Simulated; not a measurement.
**C2H5NSi (SMILES C[SiH2]C#N) at revPBE/cc-pVDZ**

What is the electronic atomisation energy of C2H5NSi at revPBE/cc-pVDZ? 

Program for the calculation: unnamed code.

59 further runs of the same task are left out: 1 that didn't finish, 58 set aside as unsound or not needed.

### 1 The system as given

The species is C2H5NSi (9 atoms), meant as a singlet with charge 0. As SMILES, `C[SiH2]C#N`. The coordinates come from a PBE0-D4/def2-TZVP relaxation.

Bond lengths: C1–Si2 1.859 Å, Si2–C3 1.855 Å, C3–N4 1.152 Å, C1–H5 1.092 Å, C1–H6 1.092 Å, C1–H7 1.092 Å, Si2–H8 1.482 Å, Si2–H9 1.482 Å. Some angles: C1–Si2–C3 108.8°, Si2–C3–N4 178.8°, C1–Si2–H8 112.7°, C1–Si2–H9 112.7°, C3–Si2–H8 106.1°, C3–Si2–H9 106.1°, Si2–C1–H5 110.7°, Si2–C1–H6 110.7°, Si2–C1–H7 110.1°, H8–Si2–H9 110.0°.

### 2 The energy at revPBE/cc-pVDZ

File in.yaml:

```yaml
crystal:
  periodic: [false, false, false]
  atoms:
    - {symbol: C, position_ang: [-0.672000, 0.931100, -0.497500]}
    - {symbol: Si, position_ang: [-0.146800, -0.554600, 0.488300]}
    - {symbol: C, position_ang: [1.638300, -0.910100, 0.129800]}
    - {symbol: N, position_ang: [2.747300, -1.112400, -0.107600]}
    - {symbol: H, position_ang: [-0.554100, 0.746100, -1.566800]}
    - {symbol: H, position_ang: [-0.072800, 1.803400, -0.229800]}
    - {symbol: H, position_ang: [-1.721900, 1.160400, -0.300900]}
    - {symbol: H, position_ang: [-0.893300, -1.779400, 0.117000]}
    - {symbol: H, position_ang: [-0.236400, -0.330800, 1.950300]}
basis:
  gaussian:
    orbitals: cc-pVDZ
hamiltonian:
  xc: {name: revPBE}
output:
  orbitals: {seedname: orbitals}
accuracy: high
```

Run with:

```bash
dft run in.yaml --threads 1 --pin off --max-ram 3480MiB --events-out events.jsonl --progress --plain --runs-dir runs
```

Output:

```text
Warning: RAYON_NUM_THREADS=1 ignored (pool sized by the plan → 1); use --threads N
Functional definition: revPBE
  name "revPBE"
  parameter kappa = 1.245
  parameter beta = 0.06672455060314922
  exchange = pbe_x(kappa = kappa, mu = beta*pi^2/3)
  correlation = pbe_c(beta = beta)
1991 factors; integrals over basis functions are off by at most 3.9e-9 eV
mean field evaluation 1: about -11511.6875 eV, gradient 5.9e1 eV
mean field evaluation 2: about -11495.9773 eV, gradient 9.5e1 eV
mean field evaluation 4: about -11520.2152 eV, gradient 6.1e0 eV
mean field evaluation 8: about -11520.3138 eV, gradient 1.4e-1 eV
mean field evaluation 16: about -11520.3138 eV, gradient 6.7e-7 eV
mean field -11520.31381047 eV, -423.3637237855 hartree, gradient 1.6e-8 eV, S^2 0.000000; 0 other end points of the search recorded, 0 dependent functions left out
reference -11520.31381440 eV, -423.3637239300 hartree; 19, 19 occupied and 66, 66 virtual orbitals, 1991 factors
Total energy: -11520.31381440 eV, -423.3637239300 hartree
```

Wall time 2.1 s (1 thread of AMD EPYC 9R45 (Zen 5), shared host); peak memory 0.23 GiB.

### 3 The C atom

File run.yaml:

```yaml
crystal:
  periodic: [false, false, false]
  atoms:
    - symbol: C
      position_ang: [0.000000, 0.000000, 0.000000]
basis:
  gaussian:
    orbitals: cc-pVDZ
magnetization:
  spin_polarized: true
  initial_magnetization: 2
hamiltonian:
  xc: {name: revPBE}
accuracy: high
```

Run with:

```bash
dft run run.yaml --threads 1 --pin off --max-ram 3480MiB --events-out events.jsonl --progress --plain --runs-dir runs
```

Output:

```text
Warning: RAYON_NUM_THREADS=1 ignored (pool sized by the plan → 1); use --threads N
[... 6 set-up lines as earlier in the session ...]
96 factors; integrals over basis functions are off by at most 2.2e-9 eV
mean field evaluation 1: about -1029.4898 eV, gradient 4.6e0 eV
mean field evaluation 2: about -1029.5988 eV, gradient 2.3e0 eV
mean field evaluation 4: about -1029.6381 eV, gradient 2.3e-1 eV
mean field evaluation 8: about -1029.6381 eV, gradient 2.5e-5 eV
mean field evaluation 16: about -1029.5217 eV, gradient 4.1e0 eV
mean field evaluation 32: about -1029.6385 eV, gradient 6.3e-2 eV
mean field -1029.63814786 eV, -37.8385040201 hartree, gradient 2.7e-9 eV, S^2 2.002127; 2 other end points of the search recorded, 0 dependent functions left out
reference -1029.63815001 eV, -37.8385040991 hartree; 4, 2 occupied and 10, 12 virtual orbitals, 96 factors
Total energy: -1029.63815001 eV, -37.8385040991 hartree
```

Run time: 0.2 s. Hardware: 1 thread of AMD EPYC 9R45 (Zen 5), shared host.

### 4 The H atom, same level

File in.yaml:

```yaml
crystal:
  periodic: [false, false, false]
  atoms:
    - symbol: H
      position_ang: [0.000000, 0.000000, 0.000000]
basis:
  gaussian: {orbitals: cc-pVDZ}
magnetization: {spin_polarized: true, initial_magnetization: 1}
hamiltonian: {xc: {name: revPBE}}
accuracy: high
```

Run with:

```bash
dft run in.yaml --threads 1 --pin off --max-ram 3480MiB --events-out events.jsonl --progress --plain --runs-dir runs
```

Output:

```text
Warning: RAYON_NUM_THREADS=1 ignored (pool sized by the plan → 1); use --threads N
[... 6 set-up lines as earlier in the session ...]
15 factors; integrals over basis functions are off by at most 4.6e-8 eV
mean field evaluation 1: about -13.6910 eV, gradient 3.7e-1 eV
mean field evaluation 2: about -13.6908 eV, gradient 3.7e-1 eV
mean field evaluation 4: about -13.6925 eV, gradient 1.8e-5 eV
mean field evaluation 8: about -13.6925 eV, gradient 1.8e-10 eV
mean field -13.69253579 eV, -0.5031914091 hartree, gradient 1.4e-10 eV, S^2 0.750000; 0 other end points of the search recorded, 0 dependent functions left out
reference -13.69253803 eV, -0.5031914914 hartree; 1, 0 occupied and 4, 5 virtual orbitals, 15 factors
Total energy: -13.69253803 eV, -0.5031914914 hartree
```

Run time: 0.06 s. Hardware: 1 thread of AMD EPYC 9R45 (Zen 5), shared host.

### 5 The N atom

File run.yaml:

```yaml
crystal:
  periodic: [false, false, false]
  atoms:
    - symbol: N
      position_ang: [0.000000, 0.000000, 0.000000]
basis:
  gaussian:
    orbitals: cc-pVDZ
magnetization:
  spin_polarized: true
  initial_magnetization: 3
hamiltonian:
  xc: {name: revPBE}
accuracy: high
```

Run the same way, it converges to -54.57319 Eh (log not shown).

### 6 The Si atom

File run.yaml:

```yaml
basis:
  gaussian: {orbitals: cc-pVDZ}
crystal:
  periodic: [false, false, false]
  atoms:
    - {symbol: Si, position_ang: [0.000000, 0.000000, 0.000000]}
magnetization: {spin_polarized: true, initial_magnetization: 2}
hamiltonian: {xc: {name: revPBE}}
accuracy: high
```

Run the same way, it converges to -289.31204 Eh (log not shown).

### 7 Results

At revPBE/cc-pVDZ:

| quantity | value |
| --- | --- |
| molecule: total energy | -423.36372 Eh |
| molecule: HOMO energy | -7.95 eV |
| molecule: LUMO energy | -0.99 eV |
| molecule: HOMO–LUMO gap | 6.96 eV |
| C atom: total energy | -37.83850 Eh |
| C atom: ⟨S²⟩ | 2.002 |
| H atom: total energy | -0.50319 Eh |
| H atom: ⟨S²⟩ | 0.750 |
| N atom: total energy | -54.57319 Eh |
| N atom: ⟨S²⟩ | 3.751 |
| Si atom: total energy | -289.31204 Eh |
| Si atom: ⟨S²⟩ | 2.004 |
| electronic atomisation energy | 34.981 eV |

Taking the molecule apart into free atoms costs 34.98 eV (3375 kJ/mol), before zero-point energy and without spin-orbit coupling.
